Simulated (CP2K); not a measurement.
# C2H5NSi (SMILES C[SiH2]C#N) at AM1

What is the vertical singlet–triplet gap of C2H5NSi at AM1? 

Program for the calculation: CP2K 2026.2.

6 further runs of the same task are left out: 4 that didn't finish, 2 set aside as unsound or not needed.

## 1. Starting point

C2H5NSi: 9 atoms, total charge 0, spin state singlet. SMILES: `C[SiH2]C#N`. The coordinates come from a PBE0-D4/def2-TZVP relaxation.

Bond lengths: C1–Si2 1.859 Å, Si2–C3 1.855 Å, C3–N4 1.152 Å, C1–H5 1.092 Å, C1–H6 1.092 Å, C1–H7 1.092 Å, Si2–H8 1.482 Å, Si2–H9 1.482 Å. Some angles: C1–Si2–C3 108.8°, Si2–C3–N4 178.8°, C1–Si2–H8 112.7°, C1–Si2–H9 112.7°, C3–Si2–H8 106.1°, C3–Si2–H9 106.1°, Si2–C1–H5 110.7°, Si2–C1–H6 110.7°, Si2–C1–H7 110.1°, H8–Si2–H9 110.0°.

## 2. A single-point energy at AM1

run.inp reads:

```
&GLOBAL
  PROJECT run
  RUN_TYPE ENERGY
  PRINT_LEVEL MEDIUM
&END GLOBAL
&FORCE_EVAL
  METHOD Quickstep
  &DFT
    ! Quickstep
    &QS
      METHOD AM1
      EPS_DEFAULT 1.0E-10
      &SE
        &COULOMB
          CUTOFF [angstrom] 50
          RC_RANGE [angstrom] 0
        &END COULOMB
        &EXCHANGE
          CUTOFF [angstrom] 50
          RC_RANGE [angstrom] 0
        &END EXCHANGE
      &END SE
    &END QS
    ! isolated system
    &POISSON
      PERIODIC NONE
      POISSON_SOLVER ANALYTIC
    &END POISSON
    &SCF
      SCF_GUESS ATOMIC
      EPS_SCF 1.0E-06
      MAX_SCF 150
      ADDED_MOS 8
      &DIAGONALIZATION
        ALGORITHM STANDARD
      &END DIAGONALIZATION
      &MIXING
        METHOD DIRECT_P_MIXING
        ALPHA 0.4
      &END MIXING
    &END SCF
    ! extra output
    &PRINT
      &MOMENTS
        PERIODIC F
        REFERENCE COM
        MAX_MOMENT 1
      &END MOMENTS
      &MO ON
        ENERGIES T
        OCCUPATION_NUMBERS T
        NDIGITS 6
        &EACH
          QS_SCF 0
        &END EACH
        ADD_LAST NUMERIC
      &END MO
      &HIRSHFELD OFF
      &END HIRSHFELD
    &END PRINT
  &END DFT
  ! structure
  &SUBSYS
    &CELL
      ABC 16.5 15.6 15.5
      PERIODIC NONE
    &END CELL
    &COORD
      C     -0.672000     0.931100    -0.497500
      Si    -0.146800    -0.554600     0.488300
      C      1.638300    -0.910100     0.129800
      N      2.747300    -1.112400    -0.107600
      H     -0.554100     0.746100    -1.566800
      H     -0.072800     1.803400    -0.229800
      H     -1.721900     1.160400    -0.300900
      H     -0.893300    -1.779400     0.117000
      H     -0.236400    -0.330800     1.950300
    &END COORD
    &TOPOLOGY
      &CENTER_COORDINATES
      &END CENTER_COORDINATES
    &END TOPOLOGY
  &END SUBSYS
&END FORCE_EVAL
```

Command:

```
$ OMP_NUM_THREADS=1 cp2k.psmp run.inp > run.out
```

Standard output:

```text
CP2K| version string:                                       CP2K version 2026.2
[...]
 GLOBAL| Method name                                                        CP2K
[...]
 GLOBAL| Run type                                                         ENERGY
[...]
                             - Atoms:                                          9
[...]
                             - Spherical basis functions:                     21
[...]
 Number of electrons:                                                         22
[...]
     1 P_Mix/Diag. 0.40E+00    0.0     0.88505643       -16.7420314792 -1.67E+01
[...]
    16 DIIS/Diag.  0.20E-06    0.0     0.00000017       -22.6259334347 -1.57E-12
  *** SCF run converged in    16 steps ***
  Core-core repulsion energy [eV]:                           1139.13389239499975
  Core Hamiltonian energy [eV]:                              -942.98292348473296
  Two-electron integral energy [eV]:                        -1623.66785742902107
  Electronic energy [eV]:                                   -1754.81685219924361
  Total energy [eV]:                                         -615.68295980424386
  Atomic reference energy [eV]:                               615.74135054996214
  Heat of formation [kcal/mol]:                                 1.34652269126055
[...]
 SE_DIPOLE| Moment [Debye]          2.80886691      -0.85241313      -0.33243178
 SE_DIPOLE| Derivative [a.u.]       0.00000000       0.00000000       0.00000000
 ENERGY| Total FORCE_EVAL ( QS ) energy [hartree]            -22.625933434690111
[...]
```

Run time: 0.22 s. Hardware: 1 thread of Arm Neoverse V2, shared host.

## 3. The triplet at the same level

run.inp reads:

```
&global
 project_name run
 run_type ENERGY
 print_level MEDIUM
&end global
&force_eval
 method Quickstep
 &dft
  charge 0
  multiplicity 3
  uks T
  &qs
   method AM1
   eps_default 1.0E-10
   &se
    &coulomb
     cutoff [angstrom] 50
     rc_range [angstrom] 0
    &end coulomb
    &exchange
     cutoff [angstrom] 50
     rc_range [angstrom] 0
    &end exchange
   &end se
  &end qs
  &poisson
   periodic NONE
   poisson_solver ANALYTIC
  &end poisson
  &scf
   scf_guess ATOMIC
   eps_scf 1.0E-06
   max_scf 40
   &ot ON
    minimizer CG
    preconditioner FULL_SINGLE_INVERSE
   &end ot
   &outer_scf
    eps_scf 1.0E-06
    max_scf 10
   &end outer_scf
  &end scf
  &print
   &moments
    periodic F
    reference COM
    max_moment 1
   &end moments
   &mo_cubes
    nlumo 3
    nhomo -1
    write_cube F
   &end mo_cubes
   &hirshfeld OFF
   &end hirshfeld
  &end print
 &end dft
 &subsys
  &cell
   abc [angstrom] 16.5 15.6 15.5
   periodic NONE
  &end cell
  &coord
   C     -0.672000     0.931100    -0.497500
   Si    -0.146800    -0.554600     0.488300
   C      1.638300    -0.910100     0.129800
   N      2.747300    -1.112400    -0.107600
   H     -0.554100     0.746100    -1.566800
   H     -0.072800     1.803400    -0.229800
   H     -1.721900     1.160400    -0.300900
   H     -0.893300    -1.779400     0.117000
   H     -0.236400    -0.330800     1.950300
  &end coord
  &topology
   &center_coordinates
   &end center_coordinates
  &end topology
 &end subsys
&end force_eval
```

Command:

```
$ OMP_NUM_THREADS=1 cp2k.psmp -i run.inp > run.out 2>&1
```

Standard output:

```text
CP2K| version string:                                       CP2K version 2026.2
[...]
 GLOBAL| Method name                                                        CP2K
[...]
 GLOBAL| Run type                                                         ENERGY
[...]
                             - Atoms:                                          9
[...]
                             - Spherical basis functions:                     21
[...]
 Number of electrons:                                                         12
[...]
     1 OT CG       0.80E-01    0.0     0.17857141       -18.1805563759 -1.82E+01
[...]
    18 OT CG       0.47E+00    0.0     0.00000094       -22.4541049632 -2.40E-10
  *** SCF run converged in    18 steps ***
  Core-core repulsion energy [eV]:                           1139.13389239499975
  Core Hamiltonian energy [eV]:                              -938.11912746091286
  Two-electron integral energy [eV]:                        -1624.04406848745634
  Electronic energy [eV]:                                   -1750.14116170464126
  Total energy [eV]:                                         -611.00726930964129
  Atomic reference energy [eV]:                               615.74135054996214
  Heat of formation [kcal/mol]:                               109.17051553207271
[...]
 SE_DIPOLE| Moment [Debye]          3.24961638      -2.15683032       0.54039518
 SE_DIPOLE| Derivative [a.u.]       0.00000000       0.00000000       0.00000000
 *** WARNING in qs_scf_post_se.F:140 :: Printing of MO cube files not ***
 *** implemented for Semi-Empirical method.                           ***
 ENERGY| Total FORCE_EVAL ( QS ) energy [hartree]            -22.454104963222058
[...]
```

Run time: 1.1 s. Hardware: 1 thread of Arm Neoverse V2, shared host.

## 4. Outcome

At AM1:

| quantity | value |
| --- | --- |
| singlet: total energy | -22.62593 Eh |
| singlet: dipole moment | 2.95 D |
| singlet: HOMO energy | -11.94 eV |
| singlet: LUMO energy | 0.80 eV |
| singlet: HOMO–LUMO gap | 12.74 eV |
| singlet: heat of formation | 1.3 kcal/mol |
| triplet: total energy | -22.45410 Eh |
| triplet: dipole moment | 3.94 D |
| triplet: heat of formation | 109.2 kcal/mol |
| vertical energy of the triplet above the singlet | 4.676 eV |

At this shape the triplet lies 4.68 eV (108 kcal/mol) above the singlet.
